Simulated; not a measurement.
# ZrSi: the cost of one run

Computed with an electronic-structure code (DFT HSE06, scalar-relativistic, plane waves, PAW, unless a step's input says otherwise).

### 1 The structure to begin with

It takes space group Fm-3m (No. 225, cubic). The conventional cell has a = 5.440 Å, b = 5.440 Å, c = 5.440 Å, α = 90.00°, β = 90.00°, γ = 90.00°. Around Zr (site symmetry m-3m) lie 6 Si at 2.72 Å. Si (site symmetry m-3m) is surrounded by 6 Zr at 2.72 Å.

Structure file:

```cif
data_structure
_symmetry_space_group_name_H-M 'Fm-3m'
_symmetry_Int_Tables_number 225
_cell_length_a 5.4400
_cell_length_b 5.4400
_cell_length_c 5.4400
_cell_angle_alpha 90.000
_cell_angle_beta 90.000
_cell_angle_gamma 90.000
_cell_volume 160.99
loop_
_atom_site_label
_atom_site_type_symbol
_atom_site_symmetry_multiplicity
_atom_site_Wyckoff_symbol
_atom_site_fract_x
_atom_site_fract_y
_atom_site_fract_z
_atom_site_occupancy
Zr1 Zr 4 a 0.00000 0.00000 0.00000 1
Si1 Si 4 b 0.50000 0.00000 0.00000 1
```

The cell was made up by rule, so the compound may not exist in this form.

This is a trial structure, the rocksalt prototype, and another one may lie lower.

### 2 Seeking zero pressure, try 1

input.yaml

```yaml
crystal:
  lattice:
    - [0.0, 2.72, 2.72]
    - [2.72, 0.0, 2.72]
    - [2.72, 2.72, 0.0]
  atoms:
    - { symbol: Zr, position: [0.0, 0.0, 0.0] }
    - { symbol: Si, position: [0.5, 0.5, 0.5] }
basis:
  ecutwfc: 420
kpoints:
  mp_grid: { grid: [6, 6, 6] }
hamiltonian:
  xc: hse06
scf:
  occupations: { method: gaussian, width: 0.05 }
output:
  forces: true
  stress: true
  eigenvalues: true
```

Command:

```sh
$ dft run input.yaml --threads 4 --pin off --max-ram 12288MiB --backend cpu --events-out ev --progress --plain --runs-dir out
```

**Question.** How long does this run take on 4 threads of AMD EPYC 7R43 (Zen 3), shared host, and how much memory does it need?

About 17 s, with a peak of 1.2 GiB.
